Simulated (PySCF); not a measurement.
# CH6ClFOSi2: NMR shifts, electronic excitations and K edges in gas and solvents, part 2 of 2

PySCF 2.14.0. Atoms count from 0.

### 6 Ultraviolet spectrum: CAM-B3LYP/def2-SVPD in cyclohexane

Job settings and geometry (Å):

```
{"job": {"kind": "uv", "xc": "CAM-B3LYP", "basis": "def2-SVPD", "solvent": "cyclohexane", "nstates": 6, "ntriplets": 0}, "charge": 0, "multiplicity": 1}
F      1.268880     2.249925    -0.627399
Si     0.751933     1.058297     0.341732
C      1.705596    -0.487751    -0.127857
Cl     1.056430    -1.835593     0.863546
O     -0.841952     0.819190     0.072985
Si    -2.043060    -0.297431    -0.221910
H      0.995553     1.475594     1.740227
H      1.566138    -0.747159    -1.187961
H      2.784390    -0.406238     0.067845
H     -1.607052    -1.251562    -1.283899
H     -2.366073    -1.044154     1.026236
H     -3.245200     0.447775    -0.687981
```

Method: TDDFT CAM-B3LYP/def2-SVPD, vertical, IEF-PCM cyclohexane (non-equilibrium linear response), core orbitals frozen in the response.

The log of the run:

```text
coarse grid: 11856 points
cycle   1  E = -1255.3111994573  dE =  3.842e-01  |g| = 8.468e-01  |ddm| = 4.601e+00
cycle   2  E = -1255.2087085920  dE =  1.025e-01  |g| = 1.162e+00  |ddm| = 2.149e+00
cycle   3  E = -1255.4471589426  dE = -2.385e-01  |g| = 6.194e-02  |ddm| = 9.709e-01
cycle   4  E = -1255.4478671688  dE = -7.082e-04  |g| = 3.626e-02  |ddm| = 1.435e-01
cycle   5  E = -1255.4480926610  dE = -2.255e-04  |g| = 1.137e-02  |ddm| = 4.772e-02
cycle   6  E = -1255.4481153178  dE = -2.266e-05  |g| = 1.477e-03  |ddm| = 1.805e-02
cycle   7  E = -1255.4481158562  dE = -5.383e-07  |g| = 4.237e-04  |ddm| = 3.294e-03
final grid: 101856 points
cycle   8  E = -1255.6038352370  dE = -1.156e-05  |g| = 1.982e-03  |ddm| = 3.043e-02
cycle   9  E = -1255.6038350861  dE =  1.509e-07  |g| = 2.248e-03  |ddm| = 5.174e-03
cycle  10  E = -1255.6038361113  dE = -1.025e-06  |g| = 1.881e-04  |ddm| = 2.175e-03
cycle  11  E = -1255.6038361168  dE = -5.548e-09  |g| = 1.056e-04  |ddm| = 3.385e-04
cycle  12  E = -1255.6038361191  dE = -2.327e-09  |g| = 2.385e-05  |ddm| = 1.373e-04
cycle  13  E = -1255.6038361193  dE = -1.435e-10  |g| = 6.621e-06  |ddm| = 3.665e-05
converged SCF energy = -1255.6038361193

Static polarisability (au): isotropic 86.329, principal 78.436 89.293 91.258

Singlet excitations
state   eV       nm        f      main configurations
  1   6.8068    182.1   0.01500   H->L 0.73, H->L+1 0.09
  2   7.2172    171.8   0.00601   H-1->L 0.70, H-1->L+1 0.09
  3   7.6784    161.5   0.00779   H->L+1 0.56, H-3->L+1 0.10, H-2->L+1 0.08
  4   7.8589    157.8   0.00070   H-2->L+1 0.56, H-2->L 0.11
  5   7.9646    155.7   0.00949   H->L+2 0.33, H->L+3 0.25, H-3->L+1 0.15
  6   8.3004    149.4   0.01926   H-1->L+1 0.42, H-1->L+3 0.18, H-1->L+2 0.17
```

Wall time 57 s (1 thread, shared host).

Key values: HOMO -9.79 eV, LUMO 0.73 eV; lowest singlet 6.81 eV.

### 7 Excited states and response: CAM-B3LYP/def2-SVPD in dichloromethane

Settings changed since step 6:

```diff
@@ -1,2 +1,2 @@
-{"job": {"kind": "uv", "xc": "CAM-B3LYP", "basis": "def2-SVPD", "solvent": "cyclohexane", "nstates": 6, "ntriplets": 0}, "charge": 0, "multiplicity": 1}
+{"job": {"kind": "uv", "xc": "CAM-B3LYP", "basis": "def2-SVPD", "solvent": "dichloromethane", "nstates": 6, "ntriplets": 0}, "charge": 0, "multiplicity": 1}
 F      1.268880     2.249925    -0.627399
```

With the program's defaults for keys left out, this is: TDDFT CAM-B3LYP/def2-SVPD, vertical, IEF-PCM dichloromethane (non-equilibrium linear response), core orbitals frozen in the response.

The log of the run:

```text
coarse grid: 11856 points
cycle   1  E = -1255.3160842211  dE =  3.795e-01  |g| = 8.424e-01  |ddm| = 4.604e+00
cycle   2  E = -1255.2192431858  dE =  9.684e-02  |g| = 1.145e+00  |ddm| = 2.132e+00
cycle   3  E = -1255.4498265064  dE = -2.306e-01  |g| = 6.122e-02  |ddm| = 9.561e-01
cycle   4  E = -1255.4505074945  dE = -6.810e-04  |g| = 3.585e-02  |ddm| = 1.421e-01
cycle   5  E = -1255.4507249415  dE = -2.174e-04  |g| = 1.102e-02  |ddm| = 4.704e-02
cycle   6  E = -1255.4507462165  dE = -2.128e-05  |g| = 1.382e-03  |ddm| = 1.860e-02
cycle   7  E = -1255.4507466975  dE = -4.810e-07  |g| = 4.091e-04  |ddm| = 3.251e-03
final grid: 101856 points
cycle   8  E = -1255.6064553012  dE = -1.158e-05  |g| = 1.989e-03  |ddm| = 3.029e-02
cycle   9  E = -1255.6064551787  dE =  1.225e-07  |g| = 2.236e-03  |ddm| = 5.217e-03
cycle  10  E = -1255.6064561908  dE = -1.012e-06  |g| = 1.898e-04  |ddm| = 2.156e-03
cycle  11  E = -1255.6064561965  dE = -5.658e-09  |g| = 1.098e-04  |ddm| = 3.410e-04
cycle  12  E = -1255.6064561991  dE = -2.570e-09  |g| = 2.226e-05  |ddm| = 1.438e-04
cycle  13  E = -1255.6064561992  dE = -1.273e-10  |g| = 7.214e-06  |ddm| = 3.583e-05
converged SCF energy = -1255.6064561992

Static polarisability (au): isotropic 98.020, principal 91.511 99.181 103.369

Singlet excitations
state   eV       nm        f      main configurations
  1   6.8242    181.7   0.01601   H->L 0.73, H->L+1 0.08
  2   7.2407    171.2   0.00670   H-1->L 0.69, H-1->L+1 0.08
  3   7.6835    161.4   0.00801   H->L+1 0.56, H-3->L+1 0.10, H-2->L+1 0.09
  4   7.8797    157.3   0.00080   H-2->L+1 0.56, H-2->L 0.10
  5   8.0002    155.0   0.00958   H->L+3 0.32, H->L+2 0.27, H-3->L+1 0.13
  6   8.3208    149.0   0.01865   H-1->L+1 0.30, H-1->L+3 0.13
```

Run time: 52 s. Hardware: 1 thread, shared host.

This run: HOMO -9.73 eV, LUMO 0.79 eV; lowest singlet 6.82 eV.

### 8 K-edge absorption: BHandHLYP/def2-SVPD+aug-pcX-1+pcseg-1

Settings changed since step 7:

```diff
@@ -1,2 +1,2 @@
-{"job": {"kind": "uv", "xc": "CAM-B3LYP", "basis": "def2-SVPD", "solvent": "dichloromethane", "nstates": 6, "ntriplets": 0}, "charge": 0, "multiplicity": 1}
+{"job": {"kind": "xas", "xc": "BHandHLYP", "basis": {"default": "aug-pcX-1", "H": "pcseg-1", "Si": "def2-SVPD", "Cl": "def2-SVPD"}}, "charge": 0, "multiplicity": 1}
 F      1.268880     2.249925    -0.627399
```

Method: core-valence-separated TDA BHandHLYP/aug-pcX-1 H:pcseg-1 Si:def2-SVPD Cl:def2-SVPD, K edges, non-relativistic, gas phase.

The log of the run:

```text
coarse grid: 11856 points
cycle   1  E = -1255.4570133367  dE =  3.444e-01  |g| = 8.235e-01  |ddm| = 3.769e+00
cycle   2  E = -1255.4057854097  dE =  5.123e-02  |g| = 1.025e+00  |ddm| = 1.528e+00
cycle   3  E = -1255.5782326701  dE = -1.724e-01  |g| = 5.528e-02  |ddm| = 7.628e-01
cycle   4  E = -1255.5787614132  dE = -5.287e-04  |g| = 3.457e-02  |ddm| = 1.034e-01
cycle   5  E = -1255.5789545814  dE = -1.932e-04  |g| = 8.319e-03  |ddm| = 3.033e-02
cycle   6  E = -1255.5789658907  dE = -1.131e-05  |g| = 1.324e-03  |ddm| = 9.611e-03
cycle   7  E = -1255.5789662812  dE = -3.905e-07  |g| = 3.010e-04  |ddm| = 2.081e-03
final grid: 101856 points
cycle   8  E = -1255.6695313349  dE = -4.583e-05  |g| = 2.209e-03  |ddm| = 2.241e-02
cycle   9  E = -1255.6695313562  dE = -2.129e-08  |g| = 1.695e-03  |ddm| = 3.137e-03
cycle  10  E = -1255.6695319577  dE = -6.015e-07  |g| = 3.962e-04  |ddm| = 1.799e-03
cycle  11  E = -1255.6695319897  dE = -3.198e-08  |g| = 8.514e-05  |ddm| = 3.697e-04
cycle  12  E = -1255.6695319909  dE = -1.248e-09  |g| = 2.018e-05  |ddm| = 8.269e-05
cycle  13  E = -1255.6695319910  dE = -9.459e-11  |g| = 5.873e-06  |ddm| = 2.420e-05
converged SCF energy = -1255.6695319910

C K edge
   eV          f      from atoms
  284.329   0.06214   C2
  286.964   0.01031   C2
  287.358   0.03212   C2
  288.087   0.00203   C2
  288.253   0.01141   C2
  288.699   0.03294   C2
  288.945   0.00240   C2
  289.465   0.00308   C2

O K edge
   eV          f      from atoms
  532.651   0.00396   O4
  533.517   0.01342   O4
  534.203   0.02215   O4
  534.403   0.00509   O4
  534.596   0.01368   O4
  534.673   0.01132   O4
  535.057   0.00162   O4
  535.516   0.00124   O4

F K edge
   eV          f      from atoms
  685.288   0.00894   F0
  686.271   0.01153   F0
  686.812   0.01055   F0
  687.352   0.01002   F0
  687.873   0.00483   F0
  687.983   0.00192   F0
  688.216   0.00169   F0
  688.437   0.00183   F0
```

Run time: 31 s. Hardware: 1 thread, shared host.

### 9 Side by side: NMR shifts

Shifts (ppm) of some atoms, chosen among heavy atoms and hydrogens apart, with basis size and wall time:

| run | C2 | H7 | H8 | F0 | Si1 | Si5 | O4 | functions | time |
| --- | --- | --- | --- | --- | --- | --- | --- | --- | --- |
| PBE0/pcSseg-1 in cyclohexane | 32.0 | 3.02 | 2.89 | -149.1 | -27.5 | -35.8 | 42.1 | 153 | 34 s |
| PBE0/pcSseg-1 in dichloromethane | 32.8 | 3.20 | 3.08 | -150.2 | -26.5 | -35.6 | 46.0 | 153 | 32 s |

The continuum's effect on the ground state:

| solvent | ε | polarisation energy (Eh) | μ (D) |
| --- | --- | --- | --- |
| cyclohexane | 2.02 | -0.0024 | 0.86 |
| dichloromethane | 8.93 | -0.0054 | 0.97 |

### 10 Run by run: electronic excitations

Excitations and ground-state properties, with basis size and wall time:

| run | lowest singlet (eV) | brightest (eV) | f | gap (eV) | α (Å³) | μ (D) | functions | time |
| --- | --- | --- | --- | --- | --- | --- | --- | --- |
| CAM-B3LYP/def2-SVPD | 6.80 | 8.29 | 0.013 | 10.53 | 11.55 | 0.84 | 189 | 67 s |
| CAM-B3LYP/def2-SVPD in cyclohexane | 6.81 | 8.30 | 0.019 | 10.52 | 12.79 | 0.91 | 189 | 57 s |
| CAM-B3LYP/def2-SVPD in dichloromethane | 6.82 | 8.32 | 0.019 | 10.51 | 14.53 | 1.03 | 189 | 52 s |

The continuum's effect on the ground state:

| solvent | ε | polarisation energy (Eh) | μ (D) |
| --- | --- | --- | --- |
| cyclohexane | 2.02 | -0.0023 | 0.91 |
| dichloromethane | 8.93 | -0.0054 | 1.03 |

### 11 What came out

What follows sums up all 2 parts.

| quantity | value |
| --- | --- |
| point group | C1 |
| rotational constants (main isotopes) | 1.70, 1.65, 0.90 GHz |
| ¹³C shifts against TMS (PBE0/pcSseg-1, cyclohexane) | 32.0 ppm |
| ¹H shifts against TMS (PBE0/pcSseg-1, cyclohexane, means over atoms taken as alike) | 5.03, 4.77, 3.02, 2.89 ppm |
| ¹⁹F shifts against CFCl3 (PBE0/pcSseg-1, cyclohexane) | -149.1 ppm |
| ²⁹Si shifts against TMS (PBE0/pcSseg-1, cyclohexane) | -27.5, -35.8 ppm |
| ¹⁷O shifts against H2O (PBE0/pcSseg-1, cyclohexane) | 42.1 ppm |
| shieldings of Cl (PBE0/pcSseg-1, cyclohexane) | Cl3 961.9 ppm |
| lowest singlet (CAM-B3LYP/def2-SVPD) | 6.80 eV (182 nm), f = 0.011 |
| brightest single state of those computed | state 6, 8.29 eV, f = 0.013 |
| C K edge | first line 284.33 eV, strongest 284.33 eV (f = 0.062) |
| O K edge | first line 532.65 eV, strongest 534.20 eV (f = 0.022) |
| F K edge | first line 685.29 eV, strongest 686.27 eV (f = 0.012) |
| range of the shift of O4 | 42.1 to 46.0 ppm |
| range of the lowest singlet | 6.80 to 6.82 eV |

What this shows: The optimisation took 13 steps and gained 0.196 eV; among the close pairs (by a distance rule), Si1–O4 changed most, from 1.596 to 1.634 Å. No frequency check was run at this level, so the end point may be a saddle. The first singlet state (HOMO→LUMO 0.72, HOMO→LUMO+1 0.10) lies at 6.80 eV and is weak; of the 6 states computed, the strongest absorption comes from state 6 at 8.29 eV (the last computed, so partners may be missing). At the C edge the strongest single line lifts a 1s electron of C2 into several orbitals, led by LUMO (weight 0.39), and it is the first line. Absolute edge energies from this method are off by several eV; spacings are better. Among the atoms with a shift in every run: In ppm, O4 moves most: its shift spreads over 3.9 ppm, from 42.1 (PBE0/pcSseg-1 in cyclohexane) to 46.0 (PBE0/pcSseg-1 in dichloromethane). Most of that comes from the computed reference, not from the atom's own shielding. The continuum holds electrostatics alone: no hydrogen bonds to the solvent, and the gas-phase geometry is kept. The lowest singlet runs from 6.80 eV (CAM-B3LYP/def2-SVPD) to 6.82 eV (CAM-B3LYP/def2-SVPD in dichloromethane), while the orbital gap spans 10.51 to 10.53 eV. The lowest state need not be the same one in every run.
